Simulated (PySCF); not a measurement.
# C₃H₇BO: core binding energies at several levels of theory

How much do the core binding energies of C₃H₇BO (`C=CBOC`) depend on the level of theory, and what does each level cost?

The runs use PySCF 2.14.0, with density-fitted response routines of our own; the level of theory stands in each step. All values are computed, except where a source is named. Atoms count from 0, in the outputs and in this text.

## Step 1: The starting structure

12 atoms, charge 0, multiplicity 1; geometry from: GFN2-xTB. The atoms were then displaced at random by about 0.01 Å, so the start is not that level's minimum.

Bonds of the start (Å): C0–C1 1.34, C1–B2 1.58, B2–O3 1.28, O3–C4 1.43, C0–H5 1.11, C0–H6 1.06, C1–H7 1.07, B2–H8 1.19, C4–H9 1.08, C4–H10 1.11, C4–H11 1.10.

## Step 2: Geometry optimisation at PBE0-D3(BJ)/def2-SVP

The job: settings as JSON, then the geometry in Å.

```
{"job": {"xc": "PBE0", "basis": "def2-SVP", "d3": "d3bj", "grid": 1, "shake": 0.01, "kind": "geom"}, "charge": 0, "multiplicity": 1}
C      2.613500    -0.053650     0.130200
C      1.378210    -0.581810     0.157160
B      0.026410     0.225540     0.094260
O     -1.048590    -0.476210     0.142790
C     -2.373860     0.062870     0.097220
H      2.716790     1.045500     0.054000
H      3.512530    -0.610290     0.166710
H      1.336720    -1.652140     0.223650
H      0.036850     1.415310     0.044620
H     -2.904110    -0.341160    -0.746660
H     -2.912820    -0.224260     1.025860
H     -2.341930     1.162040     0.042470
```

The run is started by

```
> OMP_NUM_THREADS=1 python probes_run.py task.json out
```

This one command runs all jobs of the session in turn.

Standard output:

```text
step   0  E = -218.18990939  max force = 0.073155
step   1  E = -218.19680771  max force = 0.021407
step   2  E = -218.19732923  max force = 0.011798
step   3  E = -218.19763285  max force = 0.006330
step   4  E = -218.19777994  max force = 0.001204
step   5  E = -218.19778583  max force = 0.001187
step   6  E = -218.19779896  max force = 0.000222
optimisation converged
```

Wall time 25 s (1 thread of Arm Neoverse V1, shared host); peak memory 0.42 GiB.

The steps of the relaxation:

| step | energy from step 0 (eV) | largest force component (eV/Å) |
| --- | --- | --- |
| 0 | 0.0000 | 3.7618 |
| 1 | -0.1877 | 1.1008 |
| 2 | -0.2019 | 0.6067 |
| 3 | -0.2102 | 0.3255 |
| 4 | -0.2142 | 0.0619 |
| 5 | -0.2143 | 0.0610 |
| 6 | -0.2147 | 0.0114 |

Distances of close pairs at the start and the end, largest changes first:

| bond | before (Å) | after (Å) | change (Å) |
| --- | --- | --- | --- |
| B2–O3 | 1.285 | 1.348 | +0.063 |
| C0–H6 | 1.058 | 1.096 | +0.038 |
| O3–C4 | 1.431 | 1.402 | -0.029 |
| B2–H8 | 1.191 | 1.219 | +0.028 |
| C4–H9 | 1.075 | 1.101 | +0.026 |
| C1–B2 | 1.576 | 1.551 | -0.024 |
| C1–H7 | 1.073 | 1.098 | +0.024 |
| C0–H5 | 1.107 | 1.096 | -0.010 |

The final coordinates are the input of the step that follows.

| at the end point | value |
| --- | --- |
| point group (found at 0.08 Å tolerance) | Cs |
| rotational constants (GHz, main isotopes) | 29.919, 2.148, 2.030 |
| dipole moment (D) | 0.92 |

## Step 3: Core-electron binding energies: SCAN, X2C

The job: settings as JSON, then the geometry in Å.

```
{"job": {"kind": "xps"}, "charge": 0, "multiplicity": 1}
C      2.575821    -0.025413     0.155994
C      1.389893    -0.650996     0.196227
B      0.057796     0.139721     0.113539
O     -1.111854    -0.528633     0.152234
C     -2.360158     0.105622     0.073942
H      2.634061     1.065607     0.065926
H      3.532034    -0.557842     0.209346
H      1.374000    -1.744820     0.286077
H      0.053402     1.354396     0.012116
H     -2.910280    -0.272705    -0.801920
H     -2.948397    -0.128979     0.974824
H     -2.257440     1.200149    -0.012748
```

Method: delta-SCF UKS SCAN, pcX-2 on the ionised atom, pcseg-1 elsewhere, spin-free X2C.

Standard output:

```text
ground state, core basis on atom 0 (C), 136 functions
  cycle   1  E = -218.50367850  |g| = 6.01e-01
  cycle   2  E = -218.32189142  |g| = 1.10e+00
  cycle   3  E = -218.57451636  |g| = 2.16e-01
  cycle   4  E = -218.58558315  |g| = 4.29e-02
  cycle   5  E = -218.58589491  |g| = 2.56e-02
  cycle   6  E = -218.58605223  |g| = 1.01e-02
  cycle   7  E = -218.58607969  |g| = 1.83e-03
  cycle   8  E = -218.58608071  |g| = 4.70e-04
  E(ground) = -218.59600732 Eh
hole in C 1s of atom 0
  cycle   1  E = -207.33283754  |g| = 1.50e+00
  cycle   2  E = -205.68906880  |g| = 2.11e+00
  cycle   3  E = -207.65060752  |g| = 7.28e-01
  cycle   4  E = -207.82649807  |g| = 4.63e-01
  cycle   5  E = -207.90527414  |g| = 1.41e-01
  cycle   6  E = -207.91302840  |g| = 3.87e-02
  cycle   7  E = -207.91366849  |g| = 1.39e-02
  cycle   8  E = -207.91377945  |g| = 6.92e-03
  cycle   9  E = -207.91382294  |g| = 3.11e-03
  cycle  10  E = -207.91383761  |g| = 1.97e-03
  cycle  11  E = -207.91384433  |g| = 8.67e-04
  cycle  12  E = -207.91384481  |g| = 3.92e-04
  E(ion) = -207.92275209 Eh   <S^2> = 0.7998   hole on atom = 1.000   binding energy = 290.434 eV
ground state, core basis on atom 1 (C), 136 functions
  cycle   1  E = -218.58554795  |g| = 6.21e-02
  cycle   2  E = -218.58472482  |g| = 6.20e-02
  cycle   3  E = -218.58532727  |g| = 3.99e-02
  cycle   4  E = -218.58577526  |g| = 6.12e-03
  cycle   5  E = -218.58578476  |g| = 1.55e-03
  cycle   6  E = -218.58578503  |g| = 3.81e-04
  E(ground) = -218.59612009 Eh
hole in C 1s of atom 1
  cycle   1  E = -207.35930751  |g| = 1.51e+00
  cycle   2  E = -206.38577394  |g| = 1.94e+00
  cycle   3  E = -207.82064111  |g| = 4.81e-01
  cycle   4  E = -207.82032863  |g| = 5.04e-01
  cycle   5  E = -207.92494400  |g| = 1.15e-01
  cycle   6  E = -207.93021886  |g| = 3.72e-02
  cycle   7  E = -207.93095254  |g| = 1.24e-02
  cycle   8  E = -207.93105821  |g| = 7.31e-03
  cycle   9  E = -207.93111015  |g| = 3.50e-03
  cycle  10  E = -207.93114466  |g| = 2.17e-03
  cycle  11  E = -207.93115535  |g| = 1.00e-03
  cycle  12  E = -207.93115763  |g| = 3.26e-04
  E(ion) = -207.94020776 Eh   <S^2> = 0.7990   hole on atom = 1.000   binding energy = 289.962 eV
ground state, core basis on atom 2 (B), 136 functions
  cycle   1  E = -218.57983512  |g| = 5.21e-02
  cycle   2  E = -218.57935454  |g| = 5.19e-02
  cycle   3  E = -218.57984542  |g| = 2.84e-02
  cycle   4  E = -218.58005049  |g| = 6.81e-03
  cycle   5  E = -218.58006178  |g| = 2.23e-03
  cycle   6  E = -218.58006198  |g| = 3.72e-04
  E(ground) = -218.59119204 Eh
hole in B 1s of atom 2
  cycle   1  E = -210.97003813  |g| = 1.17e+00
  cycle   2  E = -209.85113537  |g| = 1.73e+00
  cycle   3  E = -211.22176780  |g| = 4.98e-01
  cycle   4  E = -211.27846407  |g| = 4.25e-01
  cycle   5  E = -211.36762329  |g| = 1.53e-01
  cycle   6  E = -211.37732640  |g| = 3.67e-02
  cycle   7  E = -211.37788613  |g| = 1.77e-02
  cycle   8  E = -211.37808209  |g| = 7.88e-03
  cycle   9  E = -211.37813143  |g| = 3.98e-03
  cycle  10  E = -211.37815147  |g| = 2.48e-03
  cycle  11  E = -211.37816212  |g| = 1.01e-03
  cycle  12  E = -211.37816322  |g| = 4.44e-04
  E(ion) = -211.38876367 Eh   <S^2> = 0.8006   hole on atom = 1.000   binding energy = 195.988 eV
ground state, core basis on atom 3 (O), 136 functions
  cycle   1  E = -218.61471143  |g| = 1.06e-01
  cycle   2  E = -218.61270995  |g| = 1.19e-01
  cycle   3  E = -218.61466247  |g| = 5.71e-02
  cycle   4  E = -218.61523554  |g| = 8.46e-03
  cycle   5  E = -218.61525512  |g| = 1.82e-03
  cycle   6  E = -218.61525547  |g| = 4.22e-04
  E(ground) = -218.62263314 Eh
hole in O 1s of atom 3
  cycle   1  E = -197.99328563  |g| = 2.23e+00
  cycle   2  E = -197.32326635  |g| = 2.28e+00
  cycle   3  E = -198.66659103  |g| = 5.59e-01
  cycle   4  E = -198.67196892  |g| = 4.62e-01
  cycle   5  E = -198.81646159  |g| = 8.42e-02
  cycle   6  E = -198.82057903  |g| = 3.14e-02
  cycle   7  E = -198.82107673  |g| = 9.70e-03
  cycle   8  E = -198.82112738  |g| = 2.87e-03
  cycle   9  E = -198.82113098  |g| = 7.67e-04
  cycle  10  E = -198.82113234  |g| = 2.67e-04
  E(ion) = -198.82892511 Eh   <S^2> = 0.7618   hole on atom = 1.000   binding energy = 538.614 eV
ground state, core basis on atom 4 (C), 136 functions
  cycle   1  E = -218.58545382  |g| = 9.54e-02
  cycle   2  E = -218.58178807  |g| = 1.58e-01
  cycle   3  E = -218.58648238  |g| = 2.09e-02
  cycle   4  E = -218.58653972  |g| = 1.08e-02
  cycle   5  E = -218.58657561  |g| = 1.46e-03
  cycle   6  E = -218.58657516  |g| = 3.48e-04
  E(ground) = -218.59605335 Eh
hole in C 1s of atom 4
  cycle   1  E = -207.28928858  |g| = 1.50e+00
  cycle   2  E = -204.51806435  |g| = 2.44e+00
  cycle   3  E = -207.01440002  |g| = 1.28e+00
  cycle   4  E = -207.75710411  |g| = 4.56e-01
  cycle   5  E = -207.81923002  |g| = 2.15e-01
  cycle   6  E = -207.83468830  |g| = 8.99e-02
  cycle   7  E = -207.83854006  |g| = 3.44e-02
  cycle   8  E = -207.83919906  |g| = 1.15e-02
  cycle   9  E = -207.83928039  |g| = 2.90e-03
  cycle  10  E = -207.83928630  |g| = 1.60e-03
  cycle  11  E = -207.83928982  |g| = 5.48e-04
  cycle  12  E = -207.83928972  |g| = 1.77e-04
  E(ion) = -207.84795319 Eh   <S^2> = 0.7726   hole on atom = 1.000   binding energy = 292.471 eV
```

Run time: 29 s. Hardware: 1 thread of Arm Neoverse V1, shared host; peak memory 0.45 GiB.

The holes in one table. −ε is the ground-state orbital energy:

| hole | stands for | environment | ΔSCF (eV) | −ε (eV) | ⟨S²⟩ |
| --- | --- | --- | --- | --- | --- |
| C1s on C0 | C0 | terminal =CH2 carbon | 290.43 | 273.9 | 0.800 |
| C1s on C1 | C1 | alkene CH | 289.96 | 273.1 | 0.799 |
| B1s on B2 | B2 | boron bonded to C, O, H | 195.99 | 180.1 | 0.801 |
| O1s on O3 | O3 | oxygen bonded to C, B | 538.61 | 517.1 | 0.762 |
| C1s on C4 | C4 | methyl carbon bonded to O | 292.47 | 275.1 | 0.773 |

## Step 4: Core holes by ΔSCF: B3LYP, X2C

Same as in step 3 but for these lines:

```diff
@@ -1,2 +1,2 @@
-{"job": {"kind": "xps"}, "charge": 0, "multiplicity": 1}
+{"job": {"kind": "xps", "xc": "B3LYP"}, "charge": 0, "multiplicity": 1}
 C      2.575821    -0.025413     0.155994
```

With the program's defaults for keys left out, this is: delta-SCF UKS B3LYP, pcX-2 on the ionised atom, pcseg-1 elsewhere, spin-free X2C.

Standard output:

```text
ground state, core basis on atom 0 (C), 136 functions
  cycle   1  E = -218.64066571  |g| = 5.78e-01
  cycle   2  E = -218.51549795  |g| = 9.87e-01
  cycle   3  E = -218.70811263  |g| = 1.31e-01
  cycle   4  E = -218.71191878  |g| = 3.59e-02
  cycle   5  E = -218.71222067  |g| = 1.13e-02
  cycle   6  E = -218.71224966  |g| = 5.23e-03
  cycle   7  E = -218.71225662  |g| = 7.88e-04
  cycle   8  E = -218.71225732  |g| = 8.24e-05
  E(ground) = -218.71212687 Eh
hole in C 1s of atom 0
  cycle   1  E = -207.46211888  |g| = 1.51e+00
  cycle   2  E = -206.31051617  |g| = 2.01e+00
  cycle   3  E = -207.87838677  |g| = 5.77e-01
  cycle   4  E = -207.95772477  |g| = 4.36e-01
  cycle   5  E = -208.03007263  |g| = 8.65e-02
  cycle   6  E = -208.03307408  |g| = 2.00e-02
  cycle   7  E = -208.03327693  |g| = 5.84e-03
  cycle   8  E = -208.03331141  |g| = 2.75e-03
  cycle   9  E = -208.03332546  |g| = 1.65e-03
  cycle  10  E = -208.03333291  |g| = 9.69e-04
  cycle  11  E = -208.03333480  |g| = 3.77e-04
  E(ion) = -208.03319872 Eh   <S^2> = 0.7751   hole on atom = 1.000   binding energy = 290.588 eV
ground state, core basis on atom 1 (C), 136 functions
  cycle   1  E = -218.71196464  |g| = 4.24e-02
  cycle   2  E = -218.71187936  |g| = 2.29e-02
  cycle   3  E = -218.71186565  |g| = 2.37e-02
  cycle   4  E = -218.71201194  |g| = 2.71e-03
  cycle   5  E = -218.71201275  |g| = 3.79e-04
  E(ground) = -218.71185448 Eh
hole in C 1s of atom 1
  cycle   1  E = -207.48881042  |g| = 1.51e+00
  cycle   2  E = -206.88740294  |g| = 1.79e+00
  cycle   3  E = -207.98104685  |g| = 4.00e-01
  cycle   4  E = -208.03003071  |g| = 2.14e-01
  cycle   5  E = -208.05110165  |g| = 4.17e-02
  cycle   6  E = -208.05159596  |g| = 2.35e-02
  cycle   7  E = -208.05185118  |g| = 3.85e-03
  cycle   8  E = -208.05188206  |g| = 2.09e-03
  cycle   9  E = -208.05189684  |g| = 1.23e-03
  cycle  10  E = -208.05190110  |g| = 5.49e-04
  cycle  11  E = -208.05190138  |g| = 1.92e-04
  E(ion) = -208.05175334 Eh   <S^2> = 0.7731   hole on atom = 1.000   binding energy = 290.076 eV
ground state, core basis on atom 2 (B), 136 functions
  cycle   1  E = -218.70783096  |g| = 3.40e-02
  cycle   2  E = -218.70783424  |g| = 1.48e-02
  cycle   3  E = -218.70785296  |g| = 1.25e-02
  cycle   4  E = -218.70788076  |g| = 3.52e-03
  cycle   5  E = -218.70788448  |g| = 3.86e-04
  E(ground) = -218.70788343 Eh
hole in B 1s of atom 2
  cycle   1  E = -211.08043019  |g| = 1.17e+00
  cycle   2  E = -210.22131214  |g| = 1.61e+00
  cycle   3  E = -211.38601530  |g| = 4.21e-01
  cycle   4  E = -211.45404273  |g| = 2.67e-01
  cycle   5  E = -211.48626137  |g| = 1.21e-01
  cycle   6  E = -211.49206971  |g| = 2.19e-02
  cycle   7  E = -211.49229374  |g| = 7.30e-03
  cycle   8  E = -211.49232304  |g| = 2.80e-03
  cycle   9  E = -211.49233185  |g| = 1.20e-03
  cycle  10  E = -211.49233492  |g| = 7.42e-04
  cycle  11  E = -211.49233545  |g| = 1.92e-04
  E(ion) = -211.49235205 Eh   <S^2> = 0.7667   hole on atom = 1.000   binding energy = 196.345 eV
ground state, core basis on atom 3 (O), 136 functions
  cycle   1  E = -218.73934585  |g| = 6.85e-02
  cycle   2  E = -218.73906773  |g| = 4.83e-02
  cycle   3  E = -218.73921724  |g| = 3.89e-02
  cycle   4  E = -218.73948579  |g| = 3.19e-03
  cycle   5  E = -218.73948769  |g| = 9.61e-04
  cycle   6  E = -218.73948889  |g| = 1.30e-04
  E(ground) = -218.73929542 Eh
hole in O 1s of atom 3
  cycle   1  E = -198.13149574  |g| = 2.24e+00
  cycle   2  E = -197.67921998  |g| = 2.21e+00
  cycle   3  E = -198.88591952  |g| = 3.98e-01
  cycle   4  E = -198.90030882  |g| = 2.94e-01
  cycle   5  E = -198.95349106  |g| = 4.83e-02
  cycle   6  E = -198.95451332  |g| = 1.77e-02
  cycle   7  E = -198.95467544  |g| = 2.98e-03
  cycle   8  E = -198.95467963  |g| = 9.73e-04
  cycle   9  E = -198.95468004  |g| = 2.55e-04
  E(ion) = -198.95442626 Eh   <S^2> = 0.7568   hole on atom = 1.000   binding energy = 538.374 eV
ground state, core basis on atom 4 (C), 136 functions
  cycle   1  E = -218.71193552  |g| = 6.50e-02
  cycle   2  E = -218.71098775  |g| = 8.88e-02
  cycle   3  E = -218.71235501  |g| = 1.51e-02
  cycle   4  E = -218.71239056  |g| = 6.03e-03
  cycle   5  E = -218.71239939  |g| = 9.68e-04
  cycle   6  E = -218.71239963  |g| = 2.10e-04
  E(ground) = -218.71220092 Eh
hole in C 1s of atom 4
  cycle   1  E = -207.41773067  |g| = 1.50e+00
  cycle   2  E = -204.79911776  |g| = 2.40e+00
  cycle   3  E = -207.43416257  |g| = 1.04e+00
  cycle   4  E = -207.89601790  |g| = 4.05e-01
  cycle   5  E = -207.95215055  |g| = 1.47e-01
  cycle   6  E = -207.95961272  |g| = 5.38e-02
  cycle   7  E = -207.96103519  |g| = 1.74e-02
  cycle   8  E = -207.96117805  |g| = 5.95e-03
  cycle   9  E = -207.96119933  |g| = 1.35e-03
  cycle  10  E = -207.96120050  |g| = 5.75e-04
  cycle  11  E = -207.96120125  |g| = 1.63e-04
  E(ion) = -207.96093002 Eh   <S^2> = 0.7613   hole on atom = 1.000   binding energy = 292.557 eV
```

It took 31 s on 1 thread of Arm Neoverse V1, shared host; peak memory 0.52 GiB.

Binding energies by hole, beside the orbital energy of the ground state; the difference holds orbital relaxation and, for a density functional, its self-interaction error:

| hole | stands for | environment | ΔSCF (eV) | −ε (eV) | ⟨S²⟩ |
| --- | --- | --- | --- | --- | --- |
| C1s on C0 | C0 | terminal =CH2 carbon | 290.59 | 277.2 | 0.775 |
| C1s on C1 | C1 | alkene CH | 290.08 | 276.5 | 0.773 |
| B1s on B2 | B2 | boron bonded to C, O, H | 196.34 | 183.8 | 0.767 |
| O1s on O3 | O3 | oxygen bonded to C, B | 538.37 | 521.4 | 0.757 |
| C1s on C4 | C4 | methyl carbon bonded to O | 292.56 | 278.4 | 0.761 |

## Step 5: Core holes by ΔSCF: PBE0, X2C

Same as in step 4 but for these lines:

```diff
@@ -1,2 +1,2 @@
-{"job": {"kind": "xps", "xc": "B3LYP"}, "charge": 0, "multiplicity": 1}
+{"job": {"kind": "xps", "xc": "PBE0"}, "charge": 0, "multiplicity": 1}
 C      2.575821    -0.025413     0.155994
```

Method: delta-SCF UKS PBE0, pcX-2 on the ionised atom, pcseg-1 elsewhere, spin-free X2C.

Standard output:

```text
ground state, core basis on atom 0 (C), 136 functions
  cycle   1  E = -218.37165192  |g| = 5.17e-01
  cycle   2  E = -218.29848182  |g| = 8.07e-01
  cycle   3  E = -218.42674240  |g| = 1.01e-01
  cycle   4  E = -218.42893741  |g| = 2.99e-02
  cycle   5  E = -218.42915640  |g| = 7.82e-03
  cycle   6  E = -218.42916965  |g| = 3.70e-03
  cycle   7  E = -218.42917361  |g| = 5.72e-04
  cycle   8  E = -218.42917321  |g| = 7.56e-05
  E(ground) = -218.42911085 Eh
hole in C 1s of atom 0
  cycle   1  E = -207.19940169  |g| = 1.51e+00
  cycle   2  E = -206.33443459  |g| = 1.85e+00
  cycle   3  E = -207.64734452  |g| = 5.15e-01
  cycle   4  E = -207.71277172  |g| = 3.79e-01
  cycle   5  E = -207.76789986  |g| = 7.45e-02
  cycle   6  E = -207.77021319  |g| = 1.50e-02
  cycle   7  E = -207.77037729  |g| = 5.65e-03
  cycle   8  E = -207.77043433  |g| = 3.41e-03
  cycle   9  E = -207.77046514  |g| = 1.95e-03
  cycle  10  E = -207.77048155  |g| = 1.22e-03
  cycle  11  E = -207.77048333  |g| = 3.07e-04
  E(ion) = -207.77040818 Eh   <S^2> = 0.7879   hole on atom = 1.000   binding energy = 290.038 eV
ground state, core basis on atom 1 (C), 136 functions
  cycle   1  E = -218.42921401  |g| = 5.87e-02
  cycle   2  E = -218.42910885  |g| = 2.50e-02
  cycle   3  E = -218.42903075  |g| = 3.02e-02
  cycle   4  E = -218.42927149  |g| = 1.27e-03
  cycle   5  E = -218.42927205  |g| = 2.70e-04
  E(ground) = -218.42920103 Eh
hole in C 1s of atom 1
  cycle   1  E = -207.22564011  |g| = 1.51e+00
  cycle   2  E = -206.75936782  |g| = 1.68e+00
  cycle   3  E = -207.72435661  |g| = 3.79e-01
  cycle   4  E = -207.77246345  |g| = 1.82e-01
  cycle   5  E = -207.78801407  |g| = 3.26e-02
  cycle   6  E = -207.78837545  |g| = 1.86e-02
  cycle   7  E = -207.78855214  |g| = 4.63e-03
  cycle   8  E = -207.78861219  |g| = 2.67e-03
  cycle   9  E = -207.78864510  |g| = 1.42e-03
  cycle  10  E = -207.78865093  |g| = 6.04e-04
  cycle  11  E = -207.78865172  |g| = 2.03e-04
  E(ion) = -207.78858007 Eh   <S^2> = 0.7849   hole on atom = 1.000   binding energy = 289.546 eV
ground state, core basis on atom 2 (B), 136 functions
  cycle   1  E = -218.42460039  |g| = 4.68e-02
  cycle   2  E = -218.42460490  |g| = 1.64e-02
  cycle   3  E = -218.42462208  |g| = 1.41e-02
  cycle   4  E = -218.42466565  |g| = 3.55e-03
  cycle   5  E = -218.42466925  |g| = 2.77e-04
  E(ground) = -218.42470467 Eh
hole in B 1s of atom 2
  cycle   1  E = -210.82289406  |g| = 1.17e+00
  cycle   2  E = -210.13869560  |g| = 1.50e+00
  cycle   3  E = -211.14094748  |g| = 3.95e-01
  cycle   4  E = -211.21033881  |g| = 2.04e-01
  cycle   5  E = -211.22914790  |g| = 1.01e-01
  cycle   6  E = -211.23327852  |g| = 1.92e-02
  cycle   7  E = -211.23346247  |g| = 6.74e-03
  cycle   8  E = -211.23349432  |g| = 2.89e-03
  cycle   9  E = -211.23351085  |g| = 1.49e-03
  cycle  10  E = -211.23351793  |g| = 8.95e-04
  cycle  11  E = -211.23351926  |g| = 2.13e-04
  E(ion) = -211.23355781 Eh   <S^2> = 0.7776   hole on atom = 1.000   binding energy = 195.681 eV
ground state, core basis on atom 3 (O), 136 functions
  cycle   1  E = -218.45743982  |g| = 9.11e-02
  cycle   2  E = -218.45725911  |g| = 4.14e-02
  cycle   3  E = -218.45718214  |g| = 4.67e-02
  cycle   4  E = -218.45756279  |g| = 2.27e-03
  cycle   5  E = -218.45756329  |g| = 7.19e-04
  cycle   6  E = -218.45756386  |g| = 1.29e-04
  E(ground) = -218.45742825 Eh
hole in O 1s of atom 3
  cycle   1  E = -197.86371964  |g| = 2.24e+00
  cycle   2  E = -197.55328993  |g| = 2.09e+00
  cycle   3  E = -198.63590620  |g| = 3.60e-01
  cycle   4  E = -198.65555009  |g| = 2.36e-01
  cycle   5  E = -198.68874689  |g| = 4.12e-02
  cycle   6  E = -198.68948250  |g| = 1.39e-02
  cycle   7  E = -198.68958226  |g| = 2.26e-03
  cycle   8  E = -198.68958455  |g| = 8.26e-04
  cycle   9  E = -198.68958524  |g| = 2.84e-04
  E(ion) = -198.68938448 Eh   <S^2> = 0.7581   hole on atom = 1.000   binding energy = 537.916 eV
ground state, core basis on atom 4 (C), 136 functions
  cycle   1  E = -218.42895909  |g| = 8.07e-02
  cycle   2  E = -218.42795197  |g| = 9.41e-02
  cycle   3  E = -218.42946095  |g| = 2.14e-02
  cycle   4  E = -218.42954229  |g| = 5.00e-03
  cycle   5  E = -218.42954764  |g| = 8.00e-04
  cycle   6  E = -218.42954814  |g| = 1.80e-04
  E(ground) = -218.42942089 Eh
hole in C 1s of atom 4
  cycle   1  E = -207.15813207  |g| = 1.50e+00
  cycle   2  E = -204.71010358  |g| = 2.29e+00
  cycle   3  E = -207.20223418  |g| = 1.01e+00
  cycle   4  E = -207.64239154  |g| = 3.75e-01
  cycle   5  E = -207.69243411  |g| = 1.38e-01
  cycle   6  E = -207.69934819  |g| = 4.50e-02
  cycle   7  E = -207.70034246  |g| = 1.48e-02
  cycle   8  E = -207.70044272  |g| = 6.04e-03
  cycle   9  E = -207.70046473  |g| = 1.34e-03
  cycle  10  E = -207.70046662  |g| = 6.77e-04
  cycle  11  E = -207.70046708  |g| = 1.92e-04
  E(ion) = -207.70027883 Eh   <S^2> = 0.7648   hole on atom = 1.000   binding energy = 291.955 eV
```

Wall time 29 s (1 thread of Arm Neoverse V1, shared host); peak memory 0.5 GiB.

Binding energies by hole, beside the orbital energy of the ground state; the difference holds orbital relaxation and, for a density functional, its self-interaction error:

| hole | stands for | environment | ΔSCF (eV) | −ε (eV) | ⟨S²⟩ |
| --- | --- | --- | --- | --- | --- |
| C1s on C0 | C0 | terminal =CH2 carbon | 290.04 | 278.6 | 0.788 |
| C1s on C1 | C1 | alkene CH | 289.55 | 277.9 | 0.785 |
| B1s on B2 | B2 | boron bonded to C, O, H | 195.68 | 184.8 | 0.778 |
| O1s on O3 | O3 | oxygen bonded to C, B | 537.92 | 523.6 | 0.758 |
| C1s on C4 | C4 | methyl carbon bonded to O | 291.95 | 279.7 | 0.765 |

(Continued in part 2 of 3.)
